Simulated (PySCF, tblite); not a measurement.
# C₄H₄S: bond homolysis, part 4 of 4

tblite 0.8.0 and PySCF 2.14.0. Atoms count from 0. The steps go on from the part before.

### Step 25. Single point (H radical): wB97X-D3(BJ)/def2-TZVPP

Geometry: atom.

The job: settings as JSON, then the geometry in Å.

```
{"job": {"kind": "sp", "xc": "wB97X", "basis": "def2-TZVPP", "d3": "d3bj", "grid": 4}, "charge": 0, "multiplicity": 2}
H      0.000000     0.000000     0.000000
```

The log of the run:

```text
coarse grid: 624 points
cycle   1  E = -0.5018581124  dE = -1.241e-01  |g| = 4.596e-02  |ddm| = 3.720e-01
cycle   2  E = -0.5048378815  dE = -2.980e-03  |g| = 1.120e-02  |ddm| = 9.249e-02
cycle   3  E = -0.5050550159  dE = -2.171e-04  |g| = 8.890e-04  |ddm| = 3.411e-02
cycle   4  E = -0.5050557985  dE = -7.825e-07  |g| = 1.114e-05  |ddm| = 2.512e-03
final grid: 15712 points
cycle   5  E = -0.5050507964  dE = -4.658e-08  |g| = 5.722e-05  |ddm| = 4.696e-04
cycle   6  E = -0.5050507996  dE = -3.261e-09  |g| = 1.452e-05  |ddm| = 1.251e-04
converged SCF energy = -0.5050507996
```

It took 0.16 s on 1 thread of Arm Neoverse N1, shared host.

### Step 26. Single point (C4H3S radical, [c]1cccs1): wB97X-D3(BJ)/def2-TZVPP

Geometry: PBE0-D3(BJ)/def2-SVP.

The job: settings as JSON, then the geometry in Å.

```
{"job": {"kind": "sp", "xc": "wB97X", "basis": "def2-TZVPP", "d3": "d3bj", "grid": 4}, "charge": 0, "multiplicity": 2}
C      0.530982    -0.834386     0.080695
C     -0.865944    -0.509919     0.113397
C     -1.022026     0.825301    -0.075700
S      0.413232     1.711255    -0.291862
C      1.335348     0.254567    -0.127590
H      0.917978    -1.847040     0.208543
H     -1.670961    -1.229390     0.266202
H      2.422485     0.289061    -0.195672
```

The log of the run:

```text
coarse grid: 7832 points
cycle   1  E = -552.4407510738  dE =  1.075e+00  |g| = 1.862e-01  |ddm| = 1.733e+00
cycle   2  E = -552.4632644805  dE = -2.251e-02  |g| = 1.083e-01  |ddm| = 2.900e-01
cycle   3  E = -552.4685631242  dE = -5.299e-03  |g| = 4.572e-02  |ddm| = 1.107e-01
cycle   4  E = -552.4701302194  dE = -1.567e-03  |g| = 1.444e-02  |ddm| = 7.709e-02
cycle   5  E = -552.4703688535  dE = -2.386e-04  |g| = 6.646e-03  |ddm| = 2.720e-02
cycle   6  E = -552.4704396496  dE = -7.080e-05  |g| = 3.541e-03  |ddm| = 1.176e-02
cycle   7  E = -552.4704776134  dE = -3.796e-05  |g| = 1.863e-03  |ddm| = 8.124e-03
cycle   8  E = -552.4704965661  dE = -1.895e-05  |g| = 1.202e-03  |ddm| = 6.811e-03
cycle   9  E = -552.4705035865  dE = -7.020e-06  |g| = 8.154e-04  |ddm| = 4.309e-03
final grid: 190248 points
cycle  10  E = -552.4625756510  dE = -3.470e-05  |g| = 2.077e-03  |ddm| = 2.758e-02
cycle  11  E = -552.4625773731  dE = -1.722e-06  |g| = 1.818e-03  |ddm| = 3.270e-03
cycle  12  E = -552.4625791728  dE = -1.800e-06  |g| = 4.715e-04  |ddm| = 1.323e-03
cycle  13  E = -552.4625798631  dE = -6.904e-07  |g| = 3.622e-04  |ddm| = 9.012e-04
cycle  14  E = -552.4625803165  dE = -4.533e-07  |g| = 2.567e-04  |ddm| = 7.549e-04
cycle  15  E = -552.4625808325  dE = -5.160e-07  |g| = 8.656e-05  |ddm| = 1.586e-03
cycle  16  E = -552.4625808711  dE = -3.863e-08  |g| = 3.461e-05  |ddm| = 4.452e-04
cycle  17  E = -552.4625808743  dE = -3.255e-09  |g| = 1.520e-05  |ddm| = 1.258e-04
converged SCF energy = -552.4625808743
```

Run time: 60 s. Hardware: 1 thread of Arm Neoverse N1, shared host.

### Step 27. Bond homolysis: wB97X-D3(BJ)/def2-TZVPP

This step combines the energies above: geometries from PBE0-D3(BJ)/def2-SVP, zero-point and thermal terms from PBE0-D3(BJ)/def2-SVP.

The job: settings as JSON, then the geometry in Å.

```
{"job": {"kind": "bd", "cap": 8, "geom": {"xc": "PBE0", "basis": "def2-SVP", "d3": "d3bj", "grid": 1}, "hess": 1, "level": {"xc": "wB97X", "basis": "def2-TZVPP", "d3": "d3bj", "grid": 4}}, "charge": 0, "multiplicity": 1}
C      0.532317    -0.842107     0.083869
C     -0.850618    -0.503331     0.119830
C     -1.065115     0.837918    -0.061238
S      0.409623     1.689825    -0.276645
C      1.332847     0.250571    -0.123364
H      0.919405    -1.854627     0.206119
H     -1.655072    -1.223880     0.273577
H     -2.014466     1.371709    -0.079670
H      2.419151     0.285538    -0.195838
```

Output (the driver's rows laid out field by field):

```text
homolysis bond by bond, wB97X-D3(BJ)/def2-TZVPP // PBE0-D3(BJ)/def2-SVP

row 1
  atoms                   0 5
  elements                C H
  length                  1.0909
  fragments               formula C4H3S, charge 0, multiplicity 2, smiles [c]1ccsc1, kept yes, pieces 1, point_group Cs, largest_spin C 0.975; formula H, charge 0, multiplicity 2, smiles [H], kept yes, pieces 1
  electronic              511.53
  zero_kelvin             478.12
  enthalpy                484.31
  free_energy             446.84

row 2
  atoms                   2 7
  elements                C H
  length                  1.0893
  fragments               formula C4H3S, charge 0, multiplicity 2, smiles [c]1cccs1, kept yes, pieces 1, point_group Cs, largest_spin C 1.008; formula H, charge 0, multiplicity 2, smiles [H], kept yes, pieces 1
  electronic              521.33
  zero_kelvin             488.18
  enthalpy                494.41
  free_energy             456.83
```

It took 2.5 min on 1 thread of Arm Neoverse N1, shared host.

Dissociation energies (kJ/mol, gas phase, 298 K for the thermal columns):

| bond | fragments | electronic | enthalpy | free energy |
| --- | --- | --- | --- | --- |
| C0–H5 | [c]1ccsc1 + [H] | 511.5 | 484.3 | 446.8 |
| C2–H7 | [c]1cccs1 + [H] | 521.3 | 494.4 | 456.8 |

### Step 28. Single point (C4H4S): wB97M-D3(BJ)/6-31G*

Geometry: PBE0-D3(BJ)/def2-SVP.

The job: settings as JSON, then the geometry in Å.

```
{"job": {"kind": "sp", "xc": "wB97M", "basis": "6-31G*", "d3": "d3bj", "grid": 3}, "charge": 0, "multiplicity": 1}
C      0.532317    -0.842107     0.083869
C     -0.850618    -0.503331     0.119830
C     -1.065115     0.837918    -0.061238
S      0.409623     1.689825    -0.276645
C      1.332847     0.250571    -0.123364
H      0.919405    -1.854627     0.206119
H     -1.655072    -1.223880     0.273577
H     -2.014466     1.371709    -0.079670
H      2.419151     0.285538    -0.195838
```

The log of the run:

```text
coarse grid: 36928 points
cycle   1  E = -553.0604111403  dE =  1.101e+00  |g| = 2.228e-01  |ddm| = 3.088e+00
cycle   2  E = -553.0755557564  dE = -1.514e-02  |g| = 1.277e-01  |ddm| = 4.322e-01
cycle   3  E = -553.0790555193  dE = -3.500e-03  |g| = 5.062e-02  |ddm| = 1.526e-01
cycle   4  E = -553.0797978577  dE = -7.423e-04  |g| = 9.091e-03  |ddm| = 7.058e-02
cycle   5  E = -553.0798293896  dE = -3.153e-05  |g| = 2.207e-03  |ddm| = 2.101e-02
cycle   6  E = -553.0798315939  dE = -2.204e-06  |g| = 8.073e-04  |ddm| = 5.152e-03
final grid: 114584 points
cycle   7  E = -553.0798128696  dE = -3.180e-07  |g| = 5.970e-04  |ddm| = 2.069e-03
cycle   8  E = -553.0798129392  dE = -6.963e-08  |g| = 5.547e-04  |ddm| = 1.384e-03
cycle   9  E = -553.0798130269  dE = -8.770e-08  |g| = 7.562e-05  |ddm| = 6.739e-04
cycle  10  E = -553.0798130345  dE = -7.626e-09  |g| = 5.779e-05  |ddm| = 2.672e-04
converged SCF energy = -553.0798130345
```

It took 7.6 s on 1 thread of Arm Neoverse N1, shared host.

### Step 29. Single point (C₄H₃S radical, [c]1ccsc1): wB97M-D3(BJ)/6-31G*

Geometry: PBE0-D3(BJ)/def2-SVP.

The job: settings as JSON, then the geometry in Å.

```
{"job": {"kind": "sp", "xc": "wB97M", "basis": "6-31G*", "d3": "d3bj", "grid": 3}, "charge": 0, "multiplicity": 2}
C      0.520682    -0.790034     0.099136
C     -0.863136    -0.512407     0.124329
C     -1.065532     0.829813    -0.088007
S      0.408439     1.687354    -0.309553
C      1.359760     0.249137    -0.114718
H     -1.660165    -1.238230     0.285720
H     -2.013772     1.366049    -0.126850
H      2.446001     0.286250    -0.178286
```

The log of the run:

```text
coarse grid: 34456 points
cycle   1  E = -552.3605865264  dE =  1.115e+00  |g| = 1.536e-01  |ddm| = 2.173e+00
cycle   2  E = -552.3810271273  dE = -2.044e-02  |g| = 7.784e-02  |ddm| = 3.329e-01
cycle   3  E = -552.3842882364  dE = -3.261e-03  |g| = 4.229e-02  |ddm| = 1.199e-01
cycle   4  E = -552.3856945316  dE = -1.406e-03  |g| = 1.116e-02  |ddm| = 6.021e-02
cycle   5  E = -552.3859124430  dE = -2.179e-04  |g| = 5.574e-03  |ddm| = 3.257e-02
cycle   6  E = -552.3859694675  dE = -5.702e-05  |g| = 2.781e-03  |ddm| = 1.331e-02
cycle   7  E = -552.3859921236  dE = -2.266e-05  |g| = 1.286e-03  |ddm| = 8.981e-03
cycle   8  E = -552.3860006772  dE = -8.554e-06  |g| = 8.171e-04  |ddm| = 5.806e-03
final grid: 104776 points
cycle   9  E = -552.3859888414  dE = -1.707e-06  |g| = 7.140e-04  |ddm| = 1.905e-03
cycle  10  E = -552.3859897895  dE = -9.481e-07  |g| = 6.757e-04  |ddm| = 1.541e-03
cycle  11  E = -552.3859902603  dE = -4.708e-07  |g| = 3.591e-04  |ddm| = 7.250e-04
cycle  12  E = -552.3859913159  dE = -1.056e-06  |g| = 1.165e-04  |ddm| = 3.162e-03
cycle  13  E = -552.3859913446  dE = -2.871e-08  |g| = 3.569e-05  |ddm| = 4.320e-04
cycle  14  E = -552.3859913489  dE = -4.300e-09  |g| = 1.571e-05  |ddm| = 1.505e-04
converged SCF energy = -552.3859913489
```

It took 15 s on 1 thread of Arm Neoverse N1, shared host.

### Step 30. Single point (H radical): wB97M-D3(BJ)/6-31G*

Geometry: atom.

The job: settings as JSON, then the geometry in Å.

```
{"job": {"kind": "sp", "xc": "wB97M", "basis": "6-31G*", "d3": "d3bj", "grid": 3}, "charge": 0, "multiplicity": 2}
H      0.000000     0.000000     0.000000
```

The log of the run:

```text
coarse grid: 2472 points
cycle   1  E = -0.4926334193  dE = -1.166e-01  |g| = 5.747e-02  |ddm| = 4.887e-01
cycle   2  E = -0.4956697372  dE = -3.036e-03  |g| = 2.228e-03  |ddm| = 9.977e-02
cycle   3  E = -0.4956743504  dE = -4.613e-06  |g| = 7.427e-05  |ddm| = 3.863e-03
final grid: 9808 points
cycle   4  E = -0.4956743575  dE = -5.111e-09  |g| = 5.269e-06  |ddm| = 1.238e-04
converged SCF energy = -0.4956743575
```

It took 0.1 s on 1 thread of Arm Neoverse N1, shared host.

### Step 31. Single point (C4H3S radical, [c]1cccs1): wB97M-D3(BJ)/6-31G*

Geometry: PBE0-D3(BJ)/def2-SVP.

The job: settings as JSON, then the geometry in Å.

```
{"job": {"kind": "sp", "xc": "wB97M", "basis": "6-31G*", "d3": "d3bj", "grid": 3}, "charge": 0, "multiplicity": 2}
C      0.530982    -0.834386     0.080695
C     -0.865944    -0.509919     0.113397
C     -1.022026     0.825301    -0.075700
S      0.413232     1.711255    -0.291862
C      1.335348     0.254567    -0.127590
H      0.917978    -1.847040     0.208543
H     -1.670961    -1.229390     0.266202
H      2.422485     0.289061    -0.195672
```

The log of the run:

```text
coarse grid: 34456 points
cycle   1  E = -552.3541966158  dE =  1.113e+00  |g| = 1.704e-01  |ddm| = 2.162e+00
cycle   2  E = -552.3748389463  dE = -2.064e-02  |g| = 1.034e-01  |ddm| = 3.481e-01
cycle   3  E = -552.3802595467  dE = -5.421e-03  |g| = 4.348e-02  |ddm| = 1.150e-01
cycle   4  E = -552.3818130534  dE = -1.554e-03  |g| = 1.240e-02  |ddm| = 7.619e-02
cycle   5  E = -552.3820627473  dE = -2.497e-04  |g| = 6.224e-03  |ddm| = 2.743e-02
cycle   6  E = -552.3821386476  dE = -7.590e-05  |g| = 3.240e-03  |ddm| = 1.362e-02
cycle   7  E = -552.3821767591  dE = -3.811e-05  |g| = 1.620e-03  |ddm| = 1.090e-02
cycle   8  E = -552.3821918707  dE = -1.511e-05  |g| = 1.005e-03  |ddm| = 8.090e-03
cycle   9  E = -552.3821960542  dE = -4.183e-06  |g| = 5.689e-04  |ddm| = 4.356e-03
final grid: 104776 points
cycle  10  E = -552.3821836984  dE = -6.395e-07  |g| = 5.086e-04  |ddm| = 1.315e-03
cycle  11  E = -552.3821840211  dE = -3.227e-07  |g| = 5.137e-04  |ddm| = 1.087e-03
cycle  12  E = -552.3821842340  dE = -2.129e-07  |g| = 2.117e-04  |ddm| = 5.162e-04
cycle  13  E = -552.3821845774  dE = -3.434e-07  |g| = 7.790e-05  |ddm| = 1.610e-03
cycle  14  E = -552.3821845995  dE = -2.203e-08  |g| = 3.101e-05  |ddm| = 3.651e-04
cycle  15  E = -552.3821846032  dE = -3.764e-09  |g| = 1.222e-05  |ddm| = 1.591e-04
converged SCF energy = -552.3821846032
```

Wall time 16 s (1 thread of Arm Neoverse N1, shared host).

### Step 32. Bond homolysis: wB97M-D3(BJ)/6-31G*

This step combines the energies above: geometries from PBE0-D3(BJ)/def2-SVP, zero-point and thermal terms from PBE0-D3(BJ)/def2-SVP.

The job: settings as JSON, then the geometry in Å.

```
{"job": {"kind": "bd", "cap": 8, "geom": {"xc": "PBE0", "basis": "def2-SVP", "d3": "d3bj", "grid": 1}, "hess": 1, "level": {"xc": "wB97M", "basis": "6-31G*", "d3": "d3bj", "grid": 3}}, "charge": 0, "multiplicity": 1}
C      0.532317    -0.842107     0.083869
C     -0.850618    -0.503331     0.119830
C     -1.065115     0.837918    -0.061238
S      0.409623     1.689825    -0.276645
C      1.332847     0.250571    -0.123364
H      0.919405    -1.854627     0.206119
H     -1.655072    -1.223880     0.273577
H     -2.014466     1.371709    -0.079670
H      2.419151     0.285538    -0.195838
```

Output (the driver's rows laid out field by field):

```text
homolysis bond by bond, wB97M-D3(BJ)/6-31G* // PBE0-D3(BJ)/def2-SVP

row 1
  atoms                   0 5
  elements                C H
  length                  1.0909
  fragments               formula C4H3S, charge 0, multiplicity 2, smiles [c]1ccsc1, kept yes, pieces 1, point_group Cs, largest_spin C 0.987; formula H, charge 0, multiplicity 2, smiles [H], kept yes, pieces 1
  electronic              520.24
  zero_kelvin             486.82
  enthalpy                493.01
  free_energy             455.55

row 2
  atoms                   2 7
  elements                C H
  length                  1.0893
  fragments               formula C4H3S, charge 0, multiplicity 2, smiles [c]1cccs1, kept yes, pieces 1, point_group Cs, largest_spin C 1.024; formula H, charge 0, multiplicity 2, smiles [H], kept yes, pieces 1
  electronic              530.23
  zero_kelvin             497.08
  enthalpy                503.3
  free_energy             465.73
```

Run time: 39 s. Hardware: 1 thread of Arm Neoverse N1, shared host.

Dissociation energies (kJ/mol, gas phase, 298 K for the thermal columns):

| bond | fragments | electronic | enthalpy | free energy |
| --- | --- | --- | --- | --- |
| C0–H5 | [c]1ccsc1 + [H] | 520.2 | 493.0 | 455.6 |
| C2–H7 | [c]1cccs1 + [H] | 530.2 | 503.3 | 465.7 |

### Step 33. Results

The summary covers parts 1 to 4.

```
                                           quantity                 value
          strongest single infrared mode (GFN2-xTB)  3135 cm⁻¹, 29 km/mol
                       zero-point energy (GFN2-xTB)         40.8 kcal/mol
                                        point group                   C2v
               rotational constants (main isotopes)  8.05, 5.41, 3.23 GHz
 bond enthalpy (ΔH), C0–H5 (wB97X-D3(BJ)/def2-TZVP)          483.3 kJ/mol
 bond enthalpy (ΔH), C2–H7 (wB97X-D3(BJ)/def2-TZVP)          493.4 kJ/mol
    bond enthalpy (ΔH), C0–H5 (wB97X-D3(BJ)/6-31G*)          486.1 kJ/mol
    bond enthalpy (ΔH), C2–H7 (wB97X-D3(BJ)/6-31G*)          496.7 kJ/mol
bond enthalpy (ΔH), C0–H5 (wB97X-D3(BJ)/def2-TZVPP)          484.3 kJ/mol
bond enthalpy (ΔH), C2–H7 (wB97X-D3(BJ)/def2-TZVPP)          494.4 kJ/mol
    bond enthalpy (ΔH), C0–H5 (wB97M-D3(BJ)/6-31G*)          493.0 kJ/mol
    bond enthalpy (ΔH), C2–H7 (wB97M-D3(BJ)/6-31G*)          503.3 kJ/mol
```

**Reading.** No mode is imaginary among the 21: a minimum at this level. The strongest single mode, at 3135 cm⁻¹, moves mainly H5 and H6. GFN2-xTB is a fitted tight-binding method: band positions and strengths are rough. Its intensities can rank the bands wrongly. The optimisation took 2 steps and gained 0.037 eV; among the close pairs (by a distance rule), C2–H7 changed most, from 1.072 to 1.089 Å (PBE0/def2-SVP). At wB97X-D3(BJ)/def2-TZVP the bond enthalpy (ΔH) runs from 483.3 kJ/mol (C0–H5) to 493.4 kJ/mol (C2–H7). At wB97X-D3(BJ)/6-31G* the bond enthalpy (ΔH) runs from 486.1 kJ/mol (C0–H5) to 496.7 kJ/mol (C2–H7). At wB97X-D3(BJ)/def2-TZVPP the bond enthalpy (ΔH) runs from 484.3 kJ/mol (C0–H5) to 494.4 kJ/mol (C2–H7). At wB97M-D3(BJ)/6-31G* the bond enthalpy (ΔH) runs from 493.0 kJ/mol (C0–H5) to 503.3 kJ/mol (C2–H7).
